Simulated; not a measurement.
# MoW3: a trial structure relaxed, part 2 of 3

Where does MoW3 go from the start given, BiF3 (D0_3) type (Fm-3m, No. 225)?

DFT PBE, scalar-relativistic, plane waves, PAW.

## (4) Rough relaxation on the coarse mesh (candidate A)

File input.yaml:

```yaml
crystal:
  lattice:
    - [0.0, 3.1776954623, 3.1776954623]
    - [3.1776954623, 0.0, 3.1776954623]
    - [3.1776954623, 3.1776954623, 0.0]
  atoms:
    - { symbol: Mo, position: [0.0, 0.0, 0.0] }
    - { symbol: W, position: [0.5, 0.5, 0.5] }
    - { symbol: W, position: [0.25, 0.25, 0.25] }
    - { symbol: W, position: [0.75, 0.75, 0.75] }
basis:
  ecutwfc: 420
kpoints:
  mp_grid: { grid: [6, 6, 6] }
hamiltonian:
  xc: pbe
scf:
  occupations: { method: gaussian, width: 0.1 }
  lower_state_search: "off"
output:
  forces: true
  stress: true
  eigenvalues: true
relax:
  adjacent_minimum: "off"
  f_tol: 0.04
  max_steps: 70
  cell: { stress_tol: 0.4 }
```

Started as:

```console
$ dft run input.yaml --threads 1 --pin off --max-ram 2560MiB --backend cpu --events-out ev --progress --plain --runs-dir out
```

Output:

```text
Warning: RAYON_NUM_THREADS=1 ignored (pool sized by the plan → 1); use --threads N
Engine: dft, x86_64-unknown-linux-gnu
Pseudopotentials: kind: paw
Pseudopotential: Mo, paw, valence charge 14, recommended cutoff 420 eV (normal), Mo.paw
Pseudopotential: W, paw, valence charge 14, recommended cutoff 420 eV (normal), W.paw
Functional definition: PBE
  parameter kappa = 0.804
  parameter beta = 0.06672455060314922
  exchange = pbe_x(kappa = kappa, mu = beta*pi^2/3)
  correlation = pbe_c(beta = beta)
Crystal: 4 atoms, lattice volume = 64.175 Å³
Basis set: ecut = 420 eV, 1243 PW (Γ), exchange–correlation on 64×64×64 points (8 copies of the dense FFT grid, shifted against one another)
Bands: 34, of which v1, the nominal top of the filled ones, is band 28 counted from 1 (27 counted from 0)
Symmetry: 48 space group operations
Space group: Fm-3m (ITA 225), of the structure as read, at distance tolerance 4.0e-5 Å
k-points: 16 of 216
Non-local potential: Mo, projectors of the file, l = 0: 3, l = 1: 2, l = 2: 2, l = 3: 1
Non-local potential: W, projectors of the file, l = 0: 3, l = 1: 2, l = 2: 2, l = 3: 1
PAW form: soft (Blöchl's): semilocal exchange-correlation on the pseudo side does not see the compensation charge
PAW one-centre angular grid: Mo, 590 points (default); XC on 64 Gauss nodes
PAW one-centre angular grid: W, 590 points (default); XC on 64 Gauss nodes
Initial density: superposition of atomic densities (neutral atoms: chi_scale 0, normalization atom), corrected by the library's trained network
Initial wavefunctions: pseudopotential atomic-orbital guess
Functional: x = pbe(κ = 0.804, μ = 0.2195149727645171), c = pbe(β = 0.06672455060314922)
SCF iter   1: F=—  HF=-36110.524272 eV  |F-HF|=—  |Δ(HF+E_count)|=         —  Δρ=2.95e-3  dr2=6.11e-3  ethr=1.77e-3  ⟨swp⟩=4.9  Hψ=2080  notcnv=0
preconditioner: auto → none  [insulator: Δε(μ)=0.210 eV  Ē_g=4.915 eV  σ=0.100 eV  W_gap=0.60  n_scr=14 (ndim 8)  ℏωp=22.7 eV  f_vac=0.000  D(μ)=0.96/eV (n_scr^D=0)  ε∞_Penn≈22.3]
SCF iter   2: F=—  HF=-36110.523530 eV  |F-HF|=—  |Δ(HF+E_count)|=   7.42e-4  Δρ=1.25e-3  dr2=5.20e-4  ethr=1.09e-5  ⟨swp⟩=1.2  Hψ=687  notcnv=0
SCF iter   3: F=—  HF=-36110.523567 eV  |F-HF|=—  |Δ(HF+E_count)|=   3.73e-5  Δρ=2.69e-4  dr2=2.85e-5  ethr=9.29e-7  ⟨swp⟩=2.1  Hψ=643  notcnv=0
SCF iter   4: F=—  HF=-36110.523565 eV  |F-HF|=—  |Δ(HF+E_count)|=   2.37e-6  Δρ=3.52e-5  dr2=2.83e-7  ethr=5.09e-8  ⟨swp⟩=2.0  Hψ=707  notcnv=0
iter 5 did not close the SCF: its close was put off for the readings that it lacked (scf_convergence_deferred on its scf_iter line)
SCF iter   5: F=-36110.523565 eV  HF=-36110.523565 eV  |F-HF|=2.73e-9  |Δ(HF+E_count)|=   2.09e-7  Δρ=7.92e-6  dr2=1.99e-8  ethr=5.05e-10  ⟨swp⟩=2.1  Hψ=927  notcnv=0
SCF iter   6: F=-36110.523565 eV  HF=-36110.523565 eV  |F-HF|=1.38e-10  |Δ(HF+E_count)|=   7.06e-9  Δρ=5.68e-7  dr2=2.12e-10  ethr=3.56e-11  ⟨swp⟩=5.3  Hψ=1870  notcnv=0
SCF 1 converged in 6 iterations: F = -36110.523565 eV  dr2 = 2.12e-10
relax step   1: F+E_penalty+E_count = -36110.52356494 eV  Δ(F+E_penalty+E_count) = +0.000e0 eV  max|allowed force component| = 3.614e-20 eV/Å  Δτ_max = 0.0000 Å  P = +0.411 GPa  Ω = 64.175 Å³  (6 SCF iters, dr2 threshold 1.00e-7 eV, accepted)
Crystal: 4 atoms, lattice volume = 64.538 Å³
Initial density: handed on by an earlier stage of this run
Initial wavefunctions: those handed on with the density
iter 1 solved again at ethr=5.27e-7 eV; its pass at ethr=3.10e-3 eV (dr2=2.95e-4 eV) is discarded
SCF iter   1: F=—  HF=-36110.522485 eV  |F-HF|=—  |Δ(HF+E_count)|=         —  Δρ=4.36e-4  dr2=2.50e-4  ethr=5.27e-7  ⟨swp⟩=2.0  Hψ=2490  notcnv=0
preconditioner: auto → none  [insulator: Δε(μ)=0.214 eV  Ē_g=4.881 eV  σ=0.100 eV  W_gap=0.60  n_scr=14 (ndim 8)  ℏωp=22.6 eV  f_vac=0.000  D(μ)=0.94/eV (n_scr^D=0)  ε∞_Penn≈22.5]
SCF iter   2: F=—  HF=-36110.522457 eV  |F-HF|=—  |Δ(HF+E_count)|=   2.82e-5  Δρ=1.59e-4  dr2=1.74e-5  ethr=4.47e-7  ⟨swp⟩=2.0  Hψ=634  notcnv=0
SCF iter   3: F=—  HF=-36110.522456 eV  |F-HF|=—  |Δ(HF+E_count)|=   2.29e-7  Δρ=4.36e-5  dr2=1.13e-6  ethr=3.10e-8  ⟨swp⟩=1.9  Hψ=598  notcnv=0
iter 4 did not close the SCF: its close was put off for the readings that it lacked (scf_convergence_deferred on its scf_iter line)
SCF iter   4: F=-36110.522457 eV  HF=-36110.522457 eV  |F-HF|=3.34e-9  |Δ(HF+E_count)|=   8.30e-8  Δρ=7.96e-6  dr2=2.14e-8  ethr=2.01e-9  ⟨swp⟩=2.0  Hψ=727  notcnv=0
iter 5 did not close the SCF: its close was put off for the readings that it lacked (scf_convergence_deferred on its scf_iter line)
SCF iter   5: F=-36110.522457 eV  HF=-36110.522457 eV  |F-HF|=4.87e-10  |Δ(HF+E_count)|=   5.14e-9  Δρ=1.12e-6  dr2=7.00e-10  ethr=3.83e-11  ⟨swp⟩=2.1  Hψ=797  notcnv=0
SCF iter   6: F=-36110.522457 eV  HF=-36110.522457 eV  |F-HF|=2.18e-11  |Δ(HF+E_count)|=  7.28e-11  Δρ=1.54e-7  dr2=1.52e-11  ethr=1.25e-12  ⟨swp⟩=1.0  Hψ=1503  notcnv=0
SCF 2 converged in 6 iterations: F = -36110.522457 eV  dr2 = 1.52e-11
relax step   2: F+E_penalty+E_count = -36110.52245651 eV  Δ(F+E_penalty+E_count) = +1.108e-3 eV  max|allowed force component| = 1.156e-18 eV/Å  Δτ_max = 0.0000 Å  P = -1.246 GPa  Ω = 64.538 Å³  energy of the carried Pulay correction = -1.533e-4 eV  (6 SCF iters, dr2 threshold 4.00e-7 eV, rejected (line search))
Crystal: 4 atoms, lattice volume = 64.265 Å³
iter 1 solved again at ethr=2.96e-7 eV; its pass at ethr=3.10e-3 eV (dr2=1.66e-4 eV) is discarded
SCF iter   1: F=—  HF=-36110.523660 eV  |F-HF|=—  |Δ(HF+E_count)|=         —  Δρ=3.27e-4  dr2=1.40e-4  ethr=2.96e-7  ⟨swp⟩=2.0  Hψ=2471  notcnv=0
preconditioner: auto → none  [insulator: Δε(μ)=0.217 eV  Ē_g=4.904 eV  σ=0.100 eV  W_gap=0.60  n_scr=14 (ndim 8)  ℏωp=22.7 eV  f_vac=0.000  D(μ)=0.96/eV (n_scr^D=0)  ε∞_Penn≈22.4]
SCF iter   2: F=—  HF=-36110.523650 eV  |F-HF|=—  |Δ(HF+E_count)|=   1.09e-5  Δρ=1.19e-4  dr2=9.70e-6  ethr=2.49e-7  ⟨swp⟩=2.0  Hψ=625  notcnv=0
SCF iter   3: F=—  HF=-36110.523641 eV  |F-HF|=—  |Δ(HF+E_count)|=   8.22e-6  Δρ=3.27e-5  dr2=6.23e-7  ethr=1.73e-8  ⟨swp⟩=2.0  Hψ=611  notcnv=0
SCF iter   4: F=—  HF=-36110.523641 eV  |F-HF|=—  |Δ(HF+E_count)|=   3.62e-7  Δρ=5.80e-6  dr2=1.04e-8  ethr=1.11e-9  ⟨swp⟩=2.0  Hψ=727  notcnv=0
iter 5 did not close the SCF: its close was put off for the readings that it lacked (scf_convergence_deferred on its scf_iter line)
SCF iter   5: F=-36110.523641 eV  HF=-36110.523641 eV  |F-HF|=2.47e-10  |Δ(HF+E_count)|=   3.17e-9  Δρ=8.21e-7  dr2=3.67e-10  ethr=1.86e-11  ⟨swp⟩=2.0  Hψ=783  notcnv=0
SCF iter   6: F=-36110.523641 eV  HF=-36110.523641 eV  |F-HF|=2.18e-11  |Δ(HF+E_count)|=  1.46e-11  Δρ=1.15e-7  dr2=7.44e-12  ethr=1.00e-12  ⟨swp⟩=1.4  Hψ=1660  notcnv=0
SCF 3 converged in 6 iterations: F = -36110.523641 eV  dr2 = 7.44e-12
relax step   3: F+E_penalty+E_count = -36110.52364098 eV  Δ(F+E_penalty+E_count) = -7.603e-5 eV  max|allowed force component| = 7.680e-19 eV/Å  Δτ_max = 0.0000 Å  P = -0.003 GPa  Ω = 64.265 Å³  energy of the carried Pulay correction = -3.791e-5 eV  (6 SCF iters, accepted)
Initial wavefunctions: pseudopotential atomic-orbital guess (no wavefunctions were taken with the density)
iter 1 solved again at ethr=4.25e-9 eV; its pass at ethr=3.10e-3 eV (dr2=2.38e-6 eV) is discarded
SCF iter   1: F=—  HF=-36110.523663 eV  |F-HF|=—  |Δ(HF+E_count)|=         —  Δρ=1.95e-6  dr2=3.36e-10  ethr=4.25e-9  ⟨swp⟩=4.4  Hψ=3828  notcnv=0
preconditioner: auto → none  [insulator: Δε(μ)=0.216 eV  Ē_g=4.904 eV  σ=0.100 eV  W_gap=0.60  n_scr=14 (ndim 8)  ℏωp=22.7 eV  f_vac=0.000  D(μ)=0.96/eV (n_scr^D=0)  ε∞_Penn≈22.4]
iter 2 did not close the SCF: its close was put off for the readings that it lacked (scf_convergence_deferred on its scf_iter line)
SCF iter   2: F=-36110.523658 eV  HF=-36110.523658 eV  |F-HF|=2.91e-11  |Δ(HF+E_count)|=   4.89e-6  Δρ=9.62e-7  dr2=7.51e-11  ethr=1.00e-12  ⟨swp⟩=2.9  Hψ=1139  notcnv=0
iter 3 did not close the SCF: its close was put off for the readings that it lacked (scf_convergence_deferred on its scf_iter line)
SCF iter   3: F=-36110.523658 eV  HF=-36110.523658 eV  |F-HF|=7.28e-12  |Δ(HF+E_count)|=  5.09e-11  Δρ=5.95e-8  dr2=1.07e-12  ethr=1.00e-12  ⟨swp⟩=1.0  Hψ=544  notcnv=0
iter 4 did not close the SCF: its close was put off for the readings that it lacked (scf_convergence_deferred on its scf_iter line)
SCF iter   4: F=-36110.523658 eV  HF=-36110.523658 eV  |F-HF|=7.28e-12  |Δ(HF+E_count)|=    0.00e0  Δρ=1.40e-8  dr2=7.83e-14  ethr=1.00e-12  ⟨swp⟩=1.0  Hψ=544  notcnv=0
iter 5 did not close the SCF: its close was put off for the readings that it lacked (scf_convergence_deferred on its scf_iter line)
SCF iter   5: F=-36110.523658 eV  HF=-36110.523658 eV  |F-HF|=1.46e-11  |Δ(HF+E_count)|=  7.28e-12  Δρ=4.16e-9  dr2=1.30e-14  ethr=1.00e-12  ⟨swp⟩=1.0  Hψ=544  notcnv=0
SCF iter   6: F=-36110.523658 eV  HF=-36110.523658 eV  |F-HF|=1.46e-11  |Δ(HF+E_count)|=  1.46e-11  Δρ=1.01e-9  dr2=3.33e-16  ethr=1.00e-12  ⟨swp⟩=1.0  Hψ=1152  notcnv=0
SCF 4 converged in 6 iterations: F = -36110.523658 eV  dr2 = 3.33e-16
relax step   4: F+E_penalty+E_count = -36110.52365827 eV  Δ(F+E_penalty+E_count) = -1.730e-5 eV  max|allowed force component| = 7.409e-19 eV/Å  Δτ_max = 0.0000 Å  P = -0.003 GPa  Ω = 64.265 Å³  stress off target by 2.71e-3 GPa  SCF on the basis re-selected at this cell (its energy is not comparable with the rows above)  (6 SCF iters)
basis re-selected at this cell: Δ(F+E_penalty+E_count) = -1.730e-5 eV, ΔP = -0.000 GPa vs the last step (what re-selecting the basis moved, of the pressure what is left beyond the Pulay correction that the steps carried, after the strain that the cell walked since its last selection, with what the two solves' SCF thresholds leave and, on support functions, any second-order correction that the steps lacked; it is no measure of the basis error at this ecutwfc). This SCF's stress stands 2.71e-3 GPa from its target on what of the cell is left free (relax.cell.stress_tol is 4.00e-1 GPa) and its largest allowed force component is 7.41e-19 eV/Å (relax.f_tol is 4.00e-2 eV/Å): within both
SCF converged after 6 iterations
Free energy (F): -36110.523658 eV
Harris-Foulkes:  -36110.523658 eV  (|F-HF|=1.46e-11)
Internal energy: -36110.518867 eV  (E = F + TS)
E sigma→0 (E₀):  -36110.521263 eV
Entropy (-TS):   -0.004791 eV (-1.198 meV/atom)
Fermi energy:    21.779650 eV
--- Per-component energies (eV) ---
  E_band       = -322.727409
  E_kinetic    = 1788.320187
  E_local      = -2625.395296  (includes V_loc(G=0)·N_el)
  E_nonlocal   = 142.871751
  E_hartree    = 917.151610
  E_xc         = -983.849882
  E_vxc        = -944.770442  (∫ρ·V_xc dr)
  E_paw        = -28888.114796  (= ΣΔE_a)
  E_vpaw       = -518.056682  (= ΣTr[D̂ρ^β])
  E_aug_tail   = -0.000146  (compensation charges beyond the density's cutoff)
  E_ewald      = -6461.502295
  E_smearing   = -0.004791  (= −TS)
  E_closure    = 0.000000  (closes the sum)
  Σ components = -36110.523658   (vs F -36110.523658, Δ=0.00e0)
--- Forces (eV/Å), atoms counted from 1 ---
  atom   1  Mo     0.00000000    -0.00000000    -0.00000000
  atom   2  W     -0.00000000     0.00000000     0.00000000
  atom   3  W     -0.00000000    -0.00000000    -0.00000000
  atom   4  W     -0.00000000     0.00000000     0.00000000
  max |Σ_I F_I| component: 2.26e-20 eV/Å
--- Stress (GPa, compression-positive) ---
       -0.002708       0.000000       0.000000
        0.000000      -0.002708       0.000000
        0.000000       0.000000      -0.002708
  P = ⅓ Tr σ = -0.0027 GPa (-0.027 kbar)
--- Band table (eV; the first three rows and the last of 16) ---
  k-point 0: bands = ["-52.2974", "-52.2410", "-52.0686", "-39.2744", "-16.7081", "-16.7081", "-16.7081", "-16.6022", "-16.6022", "-16.6022", "-16.1157", "-16.1157", "-16.1157", "-13.3480", "-13.3480", "-13.3480", "12.8219", "16.2154", "16.2154", "18.9398", "18.9398", "18.9398", "19.0187", "19.0187", "19.0187", "20.5660", "20.5660", "20.5660", "23.7420", "23.7420", "24.7285", "24.7285", "25.0367", "25.0367"]
  k-point 1: bands = ["-52.2907", "-52.2427", "-52.0737", "-39.2748", "-16.7632", "-16.7455", "-16.7455", "-16.5795", "-16.5795", "-16.5288", "-16.1299", "-16.1021", "-16.1021", "-13.3544", "-13.3456", "-13.3456", "13.2934", "16.5363", "16.5363", "18.0055", "18.6218", "18.6218", "19.1713", "19.3375", "19.3375", "20.3449", "20.3449", "21.1101", "23.5945", "23.5945", "24.2027", "24.6040", "24.6040", "24.8600"]
  k-point 2: bands = ["-52.2751", "-52.2476", "-52.0846", "-39.2756", "-16.7961", "-16.7961", "-16.7838", "-16.5582", "-16.5582", "-16.4700", "-16.1658", "-16.0750", "-16.0750", "-13.3600", "-13.3409", "-13.3409", "14.5386", "17.4046", "17.4046", "17.6420", "18.0507", "18.5796", "18.5796", "19.2649", "19.2649", "19.7006", "19.7006", "20.9869", "22.7489", "23.5396", "23.5396", "24.3282", "24.3282", "24.4453"]
  k-point 15: bands = ["-52.2557", "-52.2515", "-52.1001", "-39.2765", "-16.9550", "-16.8882", "-16.6699", "-16.6574", "-16.4021", "-16.3907", "-16.1941", "-16.0820", "-16.0421", "-13.3682", "-13.3353", "-13.3203", "16.0755", "16.2246", "16.6932", "17.1819", "18.7982", "18.8007", "19.2153", "19.2797", "20.0055", "20.0299", "20.9075", "20.9459", "22.0808", "22.1648", "23.2473", "23.2951", "24.5572", "24.6392"]
--- Relaxed structure (3 steps of the walk, 2 accepted, 1 SCFs on fresh bases) ---
  F+E_penalty+E_count = -36110.52365827 eV   max|allowed force component| = 7.409e-19 eV/Å   (the final SCF, on the basis selected at the relaxed cell)
  cell:  # Å, volume = 64.2648 Å³
    - [1.59230376027987e-36, 3.179173864648419, 3.179173864648419]
    - [3.179173864648419, -5.254602408923576e-35, 3.179173864648419]
    - [3.179173864648419, 3.179173864648419, 1.592303760279872e-35]
  atoms:
    - { symbol: Mo, position: [-1.9859689755685227e-38, 3.4876968236500414e-38, 2.5023161892927664e-38] }
    - { symbol: W, position: [0.5000000000000001, 0.5000000000000001, 0.5000000000000001] }
    - { symbol: W, position: [0.25000000000000006, 0.25000000000000006, 0.25000000000000006] }
    - { symbol: W, position: [0.75, 0.75, 0.75] }
```

Wall time 14 s (1 thread of Intel Xeon Platinum 8259CL at 2.50GHz (Skylake/Cascade Lake), shared host); peak memory 0.42 GiB.

Step by step:

| step | E - E(step 1) (eV/cell) | largest force component (eV/Å) | pressure (GPa) | volume (Å³) |
| --- | --- | --- | --- | --- |
| 1 | 0.0000 | 0.0000 | 0.41 | 64.18 |
| 2 | 0.0011 | 0.0000 | -1.25 | 64.54 |
| 3 | -0.0001 | 0.0000 | 0.00 | 64.26 |
| 4 | -0.0001 | 0.0000 | 0.00 | 64.26 |

Step 1 is the start. Step 4 repeats the geometry before it on a plane-wave basis chosen anew for that cell, so its energy need not be comparable with the rows above. Step 2 was tried and not accepted.

Lengths and angles in the start's conventional setting:

|  | before | after | change |
| --- | --- | --- | --- |
| a (Å) | 6.355 | 6.358 | 0.0 % |
| b (Å) | 6.355 | 6.358 | 0.0 % |
| c (Å) | 6.355 | 6.358 | 0.0 % |
| volume (Å³/atom) | 16.04 | 16.07 | +0.1 % |
| shortest distance (Å) | 2.752 | 2.753 | 0.0 % |
| space group (0.01 Å) | Fm-3m | Fm-3m | same |

Forces and stress were held to the start's 48 operations: a distortion of lower symmetry was not tested.

(Part 2 of 3 ends here.)
